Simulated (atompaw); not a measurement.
**A PAW (atompaw) potential for tantalum, from input to tests**

Do these settings give a usable potential? It is generated, then checked for scattering, ghosts and hardness.

The numbers are computed with atompaw 4.2.0.5 (PBEsol, scalar-relativistic, spin-unpolarised reference atom).

### 1 The design

Typed settings, in words:

* element: tantalum (Ta, Z = 73)
* type: PAW
* frozen core: [Kr] 4d10 4f14
* valence charge: 13
* reference configuration: 5s2 5p6 5d3 6s2 6p0
* partial waves: 5s (bound); 6s (bound); 5p (bound); 6p (bound, empty); 5d (bound); 5d channel at 1.05 Ry
* local potential: bessel scheme, radius 1.65 bohr
* core correction: smooth core density matched at 1.65 bohr
* augmentation charge: besselshape compensation charge, radius 1.70 bohr; PAW radius 1.85 bohr; waves and projectors: bloechl

The nodes and maxima of the atom's own shells, from an earlier all-electron run, set the scale for the radii.

All-electron outer shells of the reference configuration (PBEsol, scalar-relativistic, ld1.x):

| shell | level (eV) | outermost node (bohr) | outermost maximum (bohr) |
| --- | --- | --- | --- |
| 4d | -222.03 | 0.22 | 0.46 |
| 5s | -73.03 | 0.54 | 0.98 |
| 5p | -39.42 | 0.58 | 1.13 |
| 4f | -24.73 | – | 0.44 |
| 6s | -5.47 | 1.32 | 2.78 |
| 5d | -3.62 | 0.65 | 1.58 |
| 6p | -1.36 | 1.59 | 3.85 |

### 2 Generating the potential

The input, Ta.input:

```
Ta 73
GGA-PBESOL scalarrelativistic loggrid 2001 logderivrange -7 5 301
6 6 5 4 0 0
6 1 0
5 2 3
0 0 0
c
c
c
c
v
v
c
c
c
v
v
c
c
v
c
2
1.85 1.70 1.65 1.65
n
n
y
1.05
n
bloechl besselshape
bessel
PWSCFOUT
UPFDX 0.0125d0 UPFXMIN -7.d0 UPFZMESH 73.d0
END
```

Launch:

```
$ atompaw < Ta.input > Ta.log
```

What the program wrote to the file Ta (summary file):

```text
 Completed calculations for Ta (AE)

 Exchange-correlation type: GGA, Perdew-Burke-Ernzerhof modified (PBEsol)

 Radial integration grid is logarithmic 
 r0 =   9.3554737E-05 h =   6.8294958E-03   n =      2001 rmax =   8.0000000E+01

 Scalar relativistic calculation

 AEatom converged in  47 iterations
   nz     =  73.00
   delta  =       1.305208311688E-14

 All Electron Orbital energies:         
  n  l      occupancy      energy
  1  0      2.0000000E+00 -4.9499068E+03
  2  0      2.0000000E+00 -8.5046445E+02
  3  0      2.0000000E+00 -1.9480984E+02
  4  0      2.0000000E+00 -3.9694722E+01
  5  0      2.0000000E+00 -5.3677300E+00
  6  0      2.0000000E+00 -4.0209352E-01
  2  1      6.0000000E+00 -7.4533350E+02
  3  1      6.0000000E+00 -1.6354730E+02
  4  1      6.0000000E+00 -2.9439541E+01
  5  1      6.0000000E+00 -2.8970571E+00
  6  1      0.0000000E+00 -1.0022811E-01
  3  2      1.0000000E+01 -1.2706825E+02
  4  2      1.0000000E+01 -1.6318987E+01
  5  2      3.0000000E+00 -2.6611293E-01
  4  3      1.4000000E+01 -1.8177363E+00

 Total energy
   Total                    :   -31199.81854913252027

 ---
 Completed calculations for Ta (SC)

 Exchange-correlation type: GGA, Perdew-Burke-Ernzerhof modified (PBEsol)

 Radial integration grid is logarithmic 
 r0 =   9.3554737E-05 h =   6.8294958E-03   n =      2001 rmax =   8.0000000E+01

 Scalar relativistic calculation

 SCatom converged in   3 iterations
   nz     =  73.00
   delta  =       3.208087460652E-17

 Valence Electron Orbital energies:         
  n  l      occupancy      energy
   5  0      2.0000000E+00 -5.3677300E+00
   6  0      2.0000000E+00 -4.0209353E-01
   5  1      6.0000000E+00 -2.8970571E+00
   6  1      0.0000000E+00 -1.0022811E-01
   5  2      3.0000000E+00 -2.6611293E-01

 Total energy
   Total                    :   -31199.81854913511415
   Valence                  :     -717.10050191274308

 PAW parameters: 
       lmax =            2
         rc =    1.8569311746252777     
        irc =         1450
   rc_shape =    1.7108100402959190     
    rc_vloc =    1.6533732375042591     
    rc_core =    1.6533732375042591     
   Vloc: truncated form - Vps(r)=A.sin(qr)/r for r<rc
   Projector type: Bloechl + Gram-Schmidt ortho.
   Bessel compensation charge shape zeroed at   1.7108E+00

 Number of basis functions     6
 No.   n  nodes  l      Energy         Cp coeff         Occ
  1    5    4    0   -0.5367730E+01  0.1913628E+01  0.2000000E+01
  2    6    5    0   -0.4020935E+00 -0.2698136E+01  0.2000000E+01
  3    5    3    1   -0.2897057E+01  0.4391182E+01  0.6000000E+01
  4    6    4    1   -0.1002281E+00  0.2793387E+01  0.0000000E+00
  5    5    2    2   -0.2661129E+00  0.4839628E+01  0.3000000E+01
  6  999    3    2    0.1050000E+01  0.4361165E+02  0.0000000E+00

 Eigenvalues of overlap operator (in the basis of projectors):
    1        2.88159506E-02
    2        2.78563593E-01
    3        8.29829105E-01
    4        2.68641853E+00
    5        2.74845856E+00
    6        1.24392268E+01

 Orbital leakage outside PAW augmentation regions
   orb  is_core?  %out_of_sphere
   1 0    T           0.00
   2 0    T           0.00
   3 0    T           0.00
   4 0    T           0.00
   5 0    F           3.54
   6 0    F          92.59
   2 1    T           0.00
   3 1    T           0.00
   4 1    T           0.00
   5 1    F          11.21
   6 1    F          97.54
   3 2    T          -0.00
   4 2    T           0.00
   5 2    F          57.29
   4 3    T           0.76

 Summary of PAW energies
   Total valence energy     :   -717.10050320943742
   Smooth energy            :    114.42984214948206
   One center               :   -831.53034535891948
   Smooth kinetic           :     44.17042008485498
   Vloc energy              :     43.09311351806134
   Smooth exch-corr         :    -21.25203412977408
   One-center xc            :   -599.61288624427937
```

Run time: 17 s. Hardware: 1 thread of Intel Xeon 6975P-C, shared host.

Partial waves on a coarse radial grid (AE all-electron, PS pseudo):

| r (bohr) | 5d AE | 5d PS | 6s AE | 6s PS |
| --- | --- | --- | --- | --- |
| 0.071 | 0.1389 | 0.0004 | 0.0564 | -0.0669 |
| 0.142 | 0.1790 | 0.0034 | -0.1223 | -0.1318 |
| 0.213 | 0.0071 | 0.0112 | -0.0386 | -0.1927 |
| 0.285 | -0.1840 | 0.0259 | 0.1175 | -0.2487 |
| 0.356 | -0.2862 | 0.0484 | 0.1808 | -0.2965 |
| 0.427 | -0.2936 | 0.0792 | 0.1434 | -0.3356 |
| 0.498 | -0.2324 | 0.1182 | 0.0483 | -0.3647 |
| 0.569 | -0.1321 | 0.1645 | -0.0621 | -0.3832 |
| 0.640 | -0.0154 | 0.2166 | -0.1603 | -0.3904 |
| 0.712 | 0.1049 | 0.2736 | -0.2341 | -0.3862 |
| 0.783 | 0.2167 | 0.3319 | -0.2774 | -0.3709 |
| 0.854 | 0.3172 | 0.3901 | -0.2928 | -0.3451 |
| 0.925 | 0.4047 | 0.4464 | -0.2841 | -0.3097 |
| 0.996 | 0.4787 | 0.4991 | -0.2560 | -0.2658 |
| 1.067 | 0.5399 | 0.5469 | -0.2134 | -0.2149 |
| 1.138 | 0.5891 | 0.5887 | -0.1604 | -0.1585 |
| 1.210 | 0.6281 | 0.6244 | -0.1001 | -0.0973 |
| 1.281 | 0.6572 | 0.6527 | -0.0369 | -0.0346 |
| 1.352 | 0.6781 | 0.6743 | 0.0273 | 0.0289 |
| 1.423 | 0.6921 | 0.6895 | 0.0910 | 0.0919 |
| 1.494 | 0.7002 | 0.6987 | 0.1525 | 0.1530 |
| 1.565 | 0.7034 | 0.7027 | 0.2111 | 0.2113 |
| 1.637 | 0.7025 | 0.7022 | 0.2668 | 0.2668 |
| 1.708 | 0.6981 | 0.6981 | 0.3175 | 0.3175 |
| 1.779 | 0.6911 | 0.6911 | 0.3640 | 0.3640 |
| 1.850 | 0.6818 | 0.6818 | 0.4061 | 0.4061 |

### 3 Scattering by logarithmic derivatives

Taken from the files of the generation run. The phase is arctan(r·u′/u) with u = r·R, unwrapped, with energies in Ry. A pole is an energy at which the radial function vanishes at the test radius. The pseudo phase is shifted by a multiple of π to meet the all-electron one at the reference energy. Levels narrower than the energy grid can be missing from the poles. The last column is the largest difference on the grid between −1 and +1 Ry.

```tsv
channel	radius (bohr)	reference (Ry)	poles AE	poles PS	window around the reference with phases within 0.05 rad (Ry)	largest difference near zero (rad)
s	1.86	-0.40	-4.78	-4.78	the whole range	0.001
p	1.86	-0.10	-1.70	-1.70	the whole range	0.000
d	1.86	-0.27	2.71	2.62, 3.51	below 3.0	0.001
```

Phases (rad) along the scan:

| E (Ry) | s AE | s PS | d AE | d PS |
| --- | --- | --- | --- | --- |
| -7.00 | 1.195 | 1.194 | 1.351 | 1.349 |
| -6.52 | 1.071 | 1.070 | 1.341 | 1.340 |
| -6.04 | 0.620 | 0.619 | 1.330 | 1.329 |
| -5.56 | -1.004 | -1.004 | 1.318 | 1.316 |
| -5.08 | -1.477 | -1.477 | 1.302 | 1.301 |
| -4.60 | -1.607 | -1.608 | 1.284 | 1.283 |
| -4.12 | -1.672 | -1.672 | 1.262 | 1.261 |
| -3.64 | -1.714 | -1.714 | 1.234 | 1.233 |
| -3.16 | -1.747 | -1.747 | 1.198 | 1.196 |
| -2.68 | -1.777 | -1.777 | 1.148 | 1.147 |
| -2.20 | -1.806 | -1.806 | 1.075 | 1.074 |
| -1.72 | -1.837 | -1.837 | 0.959 | 0.958 |
| -1.24 | -1.871 | -1.871 | 0.752 | 0.751 |
| -0.76 | -1.912 | -1.912 | 0.336 | 0.336 |
| -0.28 | -1.963 | -1.963 | -0.359 | -0.359 |
| 0.20 | -2.029 | -2.029 | -0.921 | -0.921 |
| 0.68 | -2.120 | -2.120 | -1.206 | -1.206 |
| 1.16 | -2.253 | -2.254 | -1.358 | -1.358 |
| 1.64 | -2.460 | -2.463 | -1.450 | -1.451 |
| 2.12 | -2.787 | -2.796 | -1.514 | -1.515 |
| 2.60 | -3.241 | -3.259 | -1.561 | -1.568 |
| 3.08 | -3.687 | -3.708 | -1.600 | -1.656 |
| 3.56 | -4.000 | -4.020 | -1.633 | -4.722 |
| 4.04 | -4.198 | -4.215 | -1.663 | -4.770 |
| 4.52 | -4.325 | -4.340 | -1.693 | -4.799 |
| 5.00 | -4.412 | -4.426 | -1.723 | -4.824 |

### 4 Plane-wave convergence, by spherical Bessel functions

A separate test, outside the generator: the pseudo-atom's Hamiltonian at the reference potential is diagonalised in spherical Bessel functions j_l(qr) that vanish at 20 bohr, with q² up to the cutoff.

All-electron valence levels (Ry): 5s -5.3677, 6s -0.4021, 5p -2.8971, 6p -0.1002, 5d -0.2661. The lowest levels of each channel (Ry) by cutoff; the last column sums, over occupied levels, occupation times the distance from the level at 400 Ry. A positive value at high cutoff is not a bound level.

| cutoff (Ry) | s #1 | s #2 | p #1 | p #2 | d #1 | f #1 | Σ f·Δε (mRy) |
| --- | --- | --- | --- | --- | --- | --- | --- |
| 8 | -5.0465 | -0.3690 | -2.2803 | -0.0609 | -0.0948 | 0.1076 | 4923.5 |
| 12 | -5.2885 | -0.3973 | -2.6644 | -0.0833 | -0.1949 | 0.1076 | 1777.8 |
| 21 | -5.3646 | -0.4019 | -2.8740 | -0.0984 | -0.2607 | 0.1076 | 161.1 |
| 30 | -5.3675 | -0.4020 | -2.8952 | -0.1001 | -0.2657 | 0.1076 | 12.8 |
| 35 | -5.3677 | -0.4021 | -2.8966 | -0.1002 | -0.2661 | 0.1076 | 3.4 |
| 45 | -5.3677 | -0.4021 | -2.8970 | -0.1002 | -0.2661 | 0.1076 | 0.4 |
| 55 | -5.3677 | -0.4021 | -2.8971 | -0.1002 | -0.2661 | 0.1076 | 0.1 |
| 400 | -5.3677 | -0.4021 | -2.8971 | -0.1002 | -0.2661 | 0.1076 | 0.0 |

The sum stays within 10 mRy from 35 Ry and within 1 mRy from 45 Ry. The sum leaves out empty levels, which can need more. Ghost test: no level below the all-electron spectrum of its channel (s, p, d, f tested).

### 5 Summary of results

| quantity | value |
| --- | --- |
| cutoffs for 10 and 1 mRy, occupied levels | 35 Ry and 45 Ry |
| bound ghosts | none found |
| largest phase difference near zero energy, channels read | 0.001 rad |
| lowest eigenvalue of the overlap (Bessel basis) | 0.009 (d) |
| share of valence orbitals outside the PAW sphere | 5s 4 %, 6s 93 %, 5p 11 %, 6p 98 %, 5d 57 % |
| UPF file | written |

In words: The overlap operator is nearly singular (0.009). It counts as soft on the atom at that tolerance, with 35 Ry needed at the looser tolerance. The Bessel-basis test finds no level below the valence levels. Near zero energy the phases of the channels with partial waves agree within 0.001 rad. These are tests on the free atom; a crystal test is still owed.
